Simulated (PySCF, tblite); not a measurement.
# Si3N3H9: geometry, infrared bands and NMR shifts

Aim: predict the infrared bands and NMR shifts of Si3N3H9 (`[SiH3]N[SiH]1N[SiH2]N1`).

Programs: tblite 0.8.0 and PySCF 2.14.0, with density-fitted response routines of our own. Each step states its level of theory. These are calculated values for one molecule in the gas phase, unless marked as measured. Atoms are numbered from 0 throughout.

## Step 1: The starting structure

15 atoms, charge 0, multiplicity 1; geometry from: force field or distance geometry start.

Bonds of the start (Å): Si0–N1 1.77, N1–Si2 1.79, Si2–N3 1.81, N3–Si4 1.81, Si4–N5 1.80, N5–Si2 1.79, Si0–H6 1.48, Si0–H7 1.47, Si0–H8 1.48, N1–H9 1.04, Si2–H10 1.46, N3–H11 1.05, Si4–H12 1.46, Si4–H13 1.47, N5–H14 1.04.

## Step 2: Relaxing the molecule with GFN2-xTB

The job: settings as JSON, then the geometry in Å.

```
{"job": {"kind": "relax", "xc": "GFN2-xTB", "basis": "xTB"}, "charge": 0, "multiplicity": 1}
Si    -2.320500     0.109700     0.151500
N     -1.419000    -1.297000    -0.433600
Si     0.335200    -1.140800    -0.125000
N      1.179800    -0.199000    -1.421700
Si     2.257400     0.367800    -0.082400
N      0.804800     0.203700     0.965000
H     -3.641700     0.095600    -0.506100
H     -2.516100     0.077500     1.608200
H     -1.544800     1.294400    -0.274700
H     -1.821600    -2.211200    -0.137800
H      1.049900    -2.398800     0.078400
H      0.559300     0.605700    -1.672000
H      2.749600     1.734900    -0.241700
H      3.297800    -0.653700     0.128000
H      1.025500    -0.086500     1.942000
```

On the command line:

```
$ OMP_NUM_THREADS=1 python probes_run.py task.json out
```

One launch serves the whole session: the jobs run in the order shown.

Log:

```text
step      E/eV     max force
  0    -506.51185    2.451
  1    -506.71947    1.563
  2    -506.86284    0.880
  3    -506.92641    0.722
  4    -506.99982    0.651
  5    -507.03569    0.666
  6    -507.09571    0.757
  7    -507.14371    0.539
  8    -507.17804    0.636
  9    -507.21215    0.552
 10    -507.25414    0.449
 11    -507.29451    0.485
 12    -507.33079    0.445
 13    -507.36165    0.400
 14    -507.38290    0.741
 15    -507.39738    0.885
 16    -507.42274    0.726
 17    -507.45339    0.485
 18    -507.48315    0.461
 19    -507.51986    0.643
 20    -507.54199    0.620
 21    -507.54158    1.009
 22    -507.56204    0.242
 23    -507.56789    0.218
 24    -507.58709    0.230
 25    -507.59298    0.198
 26    -507.60122    0.130
 27    -507.60405    0.110
 28    -507.60635    0.135
 29    -507.60848    0.141
 30    -507.61163    0.180
 31    -507.61464    0.126
 32    -507.61705    0.103
 33    -507.61878    0.099
 34    -507.62043    0.110
 35    -507.62179    0.087
 36    -507.62274    0.077
 37    -507.62342    0.072
 38    -507.62432    0.080
 39    -507.62548    0.103
 40    -507.62660    0.087
 41    -507.62740    0.057
 42    -507.62805    0.076
 43    -507.62877    0.071
 44    -507.62954    0.072
 45    -507.63019    0.066
 46    -507.63078    0.063
 47    -507.63147    0.097
 48    -507.63251    0.106
 49    -507.63401    0.094
 50    -507.63573    0.103
 51    -507.63717    0.079
 52    -507.63808    0.064
 53    -507.63874    0.060
 54    -507.63961    0.081
 55    -507.64105    0.109
 56    -507.64317    0.129
 57    -507.64524    0.137
 58    -507.64665    0.090
 59    -507.64753    0.061
 60    -507.64804    0.057
 61    -507.64856    0.074
 62    -507.64919    0.070
 63    -507.65010    0.097
 64    -507.65086    0.081
 65    -507.65155    0.056
 66    -507.65192    0.036
 67    -507.65209    0.035
 68    -507.65221    0.032
 69    -507.65237    0.034
 70    -507.65257    0.046
 71    -507.65279    0.045
 72    -507.65301    0.057
 73    -507.65321    0.036
 74    -507.65334    0.036
 75    -507.65342    0.021
 76    -507.65351    0.024
 77    -507.65361    0.033
 78    -507.65377    0.041
 79    -507.65391    0.041
 80    -507.65399    0.024
 81    -507.65403    0.014
 82    -507.65407    0.021
 83    -507.65412    0.024
 84    -507.65417    0.018
 85    -507.65422    0.018
 86    -507.65425    0.020
 87    -507.65429    0.022
 88    -507.65434    0.022
 89    -507.65438    0.013
 90    -507.65441    0.011
 91    -507.65442    0.012
 92    -507.65445    0.016
 93    -507.65449    0.019
 94    -507.65457    0.024
 95    -507.65467    0.031
 96    -507.65477    0.028
 97    -507.65483    0.019
 98    -507.65489    0.020
 99    -507.65497    0.021
100    -507.65513    0.039
101    -507.65545    0.064
102    -507.65592    0.076
103    -507.65639    0.056
104    -507.65682    0.043
105    -507.65710    0.038
106    -507.65736    0.047
107    -507.65777    0.075
108    -507.65829    0.073
109    -507.65915    0.044
110    -507.65996    0.035
111    -507.66016    0.040
112    -507.66002    0.058
113    -507.66034    0.020
114    -507.66037    0.016
115    -507.66041    0.015
116    -507.66059    0.022
117    -507.66071    0.021
118    -507.66080    0.020
119    -507.66084    0.015
120    -507.66086    0.018
121    -507.66089    0.015
122    -507.66094    0.022
123    -507.66099    0.029
124    -507.66103    0.023
125    -507.66107    0.015
126    -507.66110    0.012
127    -507.66111    0.011
128    -507.66112    0.009
```

Relaxation path: (not every step is listed)

```csv
step,energy from step 0 (eV),largest force (eV/Å)
0,0.0000,2.4508
1,-0.2076,1.5625
2,-0.3510,0.8799
3,-0.4146,0.7216
4,-0.4880,0.6506
5,-0.5238,0.6665
6,-0.5839,0.7572
7,-0.6319,0.5393
8,-0.6662,0.6357
19,-1.0080,0.6432
30,-1.0998,0.1799
41,-1.1156,0.0574
52,-1.1262,0.0642
63,-1.1383,0.0972
74,-1.1415,0.0356
85,-1.1424,0.0184
96,-1.1429,0.0278
107,-1.1459,0.0753
118,-1.1490,0.0204
123,-1.1491,0.0295
124,-1.1492,0.0229
125,-1.1492,0.0145
126,-1.1492,0.0122
127,-1.1493,0.0108
128,-1.1493,0.0090
```

Close pairs (by a distance rule), those that changed most:

```csv
bond,before (Å),after (Å),change (Å)
Si2–Si4,2.444,2.595,+0.151
N3–Si4,1.810,1.736,-0.075
Si2–N3,1.812,1.737,-0.074
N1–Si2,1.788,1.724,-0.064
Si4–N5,1.798,1.735,-0.063
Si2–N5,1.793,1.739,-0.054
N3–H11,1.047,1.002,-0.045
Si0–N1,1.770,1.729,-0.041
```

The end geometry stands in the next job.

## Step 3: Harmonic vibrations with GFN2-xTB

The job: settings as JSON, then the geometry in Å.

```
{"job": {"kind": "ir", "xc": "GFN2-xTB", "basis": "xTB"}, "charge": 0, "multiplicity": 1}
Si    -2.253778     0.333740     0.099293
N     -1.386297    -1.142173    -0.144485
Si     0.325829    -1.341667    -0.169379
N      1.184563    -0.224209    -1.185455
Si     2.084480     0.549551     0.080820
N      1.214185    -0.552432     1.100189
H     -3.665937    -0.040114    -0.044935
H     -2.019901     0.883790     1.440204
H     -1.861524     1.310401    -0.917581
H     -1.918572    -1.993368    -0.144904
H      0.620678    -2.756919    -0.364593
H      1.209506    -0.116244    -2.181021
H      1.757383     1.959987     0.278836
H      3.520798     0.283744     0.034505
H      1.184174    -0.651752     2.096593
```

Log:

```text
mode    cm-1     km/mol
  1      30.9      8.98
  2      51.7     12.87
  3      57.8      7.99
  4     127.7     28.34
  5     135.1     27.53
  6     167.0     44.54
  7     193.7      2.15
  8     290.7    105.44
  9     372.7     72.68
 10     431.4      2.41
 11     440.4      0.59
 12     504.6     10.89
 13     552.3     88.96
 14     573.6     29.17
 15     582.9     63.14
 16     606.2    117.90
 17     657.6     50.13
 18     748.7    203.64
 19     759.7     27.65
 20     765.0    146.03
 21     782.7    315.91
 22     797.3    135.30
 23     813.6    240.54
 24     852.8    308.76
 25     868.8    507.63
 26     923.2     45.99
 27    1004.2    193.82
 28    1059.2      0.38
 29    1107.5    512.05
 30    1190.0    259.42
 31    2199.0    402.27
 32    2212.2    383.50
 33    2227.7    436.51
 34    2246.4    189.29
 35    2262.7    363.83
 36    2275.8    426.83
 37    3514.1      0.51
 38    3534.4     11.14
 39    3544.5      0.03
```

The strongest bands and the atoms that carry them (share of the mass-weighted mode):

```csv
cm⁻¹,km/mol,atoms
783,315.9,"H12 35 %, H13 34 %"
869,507.6,"N5 26 %, N3 23 %, Si4 19 %, Si2 19 %"
1108,512.0,"H11 27 %, H14 26 %, N3 17 %, N5 17 %"
2199,402.3,"H7 77 %, H6 16 %"
2212,383.5,"H6 78 %, H7 15 %"
2228,436.5,"H12 49 %, H13 43 %"
2263,363.8,"H13 48 %, H12 47 %"
2276,426.8,H10 93 %
```

## Step 4: Nuclear shieldings: PBE0/pcSseg-1

Settings changed since step 3:

```diff
@@ -1,2 +1,2 @@
-{"job": {"kind": "ir", "xc": "GFN2-xTB", "basis": "xTB"}, "charge": 0, "multiplicity": 1}
+{"job": {"kind": "nmr", "xc": "PBE0", "basis": "pcSseg-1"}, "charge": 0, "multiplicity": 1}
 Si    -2.253778     0.333740     0.099293
```

Level: GIAO PBE0/pcSseg-1 NMR shielding, non-relativistic, gas phase.

Log:

```text
coarse grid: 13640 points
cycle   1  E = -1037.5283326606  dE =  6.574e-01  |g| = 7.435e-01  |ddm| = 3.645e+00
cycle   2  E = -1037.4035443466  dE =  1.248e-01  |g| = 1.049e+00  |ddm| = 1.501e+00
cycle   3  E = -1037.6427701835  dE = -2.392e-01  |g| = 4.768e-02  |ddm| = 9.958e-01
cycle   4  E = -1037.6432916794  dE = -5.215e-04  |g| = 1.185e-02  |ddm| = 7.090e-02
cycle   5  E = -1037.6433158205  dE = -2.414e-05  |g| = 3.443e-03  |ddm| = 1.586e-02
cycle   6  E = -1037.6433182637  dE = -2.443e-06  |g| = 1.212e-03  |ddm| = 4.083e-03
final grid: 117104 points
cycle   7  E = -1037.6676868385  dE = -1.436e-05  |g| = 7.859e-03  |ddm| = 1.717e-02
cycle   8  E = -1037.6676725752  dE =  1.426e-05  |g| = 1.141e-02  |ddm| = 1.469e-02
cycle   9  E = -1037.6676996012  dE = -2.703e-05  |g| = 3.440e-04  |ddm| = 8.795e-03
cycle  10  E = -1037.6676996125  dE = -1.129e-08  |g| = 2.001e-04  |ddm| = 4.007e-04
cycle  11  E = -1037.6676996206  dE = -8.134e-09  |g| = 4.963e-05  |ddm| = 1.974e-04
cycle  12  E = -1037.6676996211  dE = -4.834e-10  |g| = 1.087e-05  |ddm| = 4.881e-05
converged SCF energy = -1037.6676996211

GIAO shielding tensors (ppm)
atom      isotropic    diamagn.    paramagn.     s11        s22        s33       span
  0 Si     412.055     880.070    -468.015    367.899    401.303    466.963     99.064
  1 N      230.679     325.602     -94.923    200.322    217.969    273.746     73.424
  2 Si     380.510     881.134    -500.624    358.610    390.091    392.828     34.219
  3 N      239.733     325.483     -85.750    191.135    239.762    288.302     97.167
  4 Si     378.891     881.080    -502.188    357.501    374.962    404.211     46.710
  5 N      237.037     326.135     -89.097    190.689    234.849    285.573     94.884
  6 H       27.066      28.744      -1.678     23.615     25.170     32.412      8.797
  7 H       26.772      30.302      -3.529     23.010     25.396     31.911      8.901
  8 H       26.737      30.491      -3.754     23.068     25.697     31.446      8.378
  9 H       30.784      30.964      -0.180     23.101     27.386     41.864     18.764
 10 H       26.281      28.793      -2.511     21.903     24.277     32.664     10.761
 11 H       31.626      33.346      -1.720     24.277     26.051     44.551     20.274
 12 H       25.992      30.680      -4.689     22.435     23.753     31.786      9.351
 13 H       26.155      28.646      -2.491     22.719     23.690     32.057      9.338
 14 H       31.555      33.668      -2.113     24.371     26.074     44.220     19.850
```

It took 37 s on 1 thread of Arm Neoverse N1, shared host; peak memory 0.76 GiB.

The references, computed at this level on geometries of the same kind, shield at (ppm): ¹H TMS 31.72, ²⁹Si TMS 349.2, ¹⁵N NH3 267.7. Their shielding less the atom's gives the shift. The references are single molecules in the gas phase, so shifts against H2O, NH3, PH3, H3PO4 or CFCl3 are not on the usual liquid scales and can be off by tens of ppm. Atoms listed in one row are averaged.

```csv
atoms,environment,σ (ppm),δ (ppm)
H12,,25.99,5.73
H13,,26.16,5.56
H10,,26.28,5.44
"H6, H7, H8",hydrogen on a silicon bonded to N,26.86,4.86
H9,hydrogen on a nitrogen bonded to 2 Si,30.78,0.93
"H11, H14","hydrogen on a nitrogen bonded to 2 Si, in a 4-membered ring",31.59,0.13
Si4,,378.9,-29.7
Si2,,380.5,-31.4
Si0,"silicon bonded to N, 3 H",412.1,-62.9
N1,"nitrogen bonded to 2 Si, H",230.7,37.0
"N3, N5","nitrogen bonded to 2 Si, H, in a 4-membered ring",238.4,29.3
```

The run also stored atomic charges by several schemes (e):

```csv
atoms,Mulliken,IAO,Hirshfeld,ESP fit
Si0,0.61,0.75,0.35,0.50
N1,-0.83,-0.95,-0.33,-0.70
Si2,1.11,1.22,0.44,0.84
"N3, N5",-0.80,-0.98,-0.35,-0.90
Si4,0.83,1.03,0.40,0.87
```

Mayer bond orders: Si0–N1 0.95, N1–Si2 0.98, Si2–N3 0.93, N3–Si4 0.97, Si4–N5 0.97, N5–Si2 0.91.

Ring of atoms Si2, N3, Si4, N5: NICS(0) -8.9, NICS(1) -1.9, NICS(1)zz -1.1 ppm (means of both faces).

## Step 5: Summary of results

```
                                                               quantity                                   value
                              strongest single infrared mode (GFN2-xTB)                   1108 cm⁻¹, 512 km/mol
                                           zero-point energy (GFN2-xTB)                           59.3 kcal/mol
 ¹H shifts against TMS (PBE0/pcSseg-1, means over atoms taken as alike)  5.73, 5.56, 5.44, 4.86, 0.93, 0.13 ppm
                                ²⁹Si shifts against TMS (PBE0/pcSseg-1)                 -29.7, -31.4, -62.9 ppm
¹⁵N shifts against NH3 (PBE0/pcSseg-1, means over atoms taken as alike)                          37.0, 29.3 ppm
```

**Reading.** Relaxing lowered the energy by 1.149 eV in 128 steps; the close pair that moved most is Si2–Si4, from 2.444 to 2.595 Å. No mode is imaginary among the 39: a minimum at this level. The strongest single mode, at 1108 cm⁻¹, is carried by H11, H14, N3, N5. Unscaled tight-binding wavenumbers are off by several per cent, some by more. Its intensities can rank the bands wrongly.
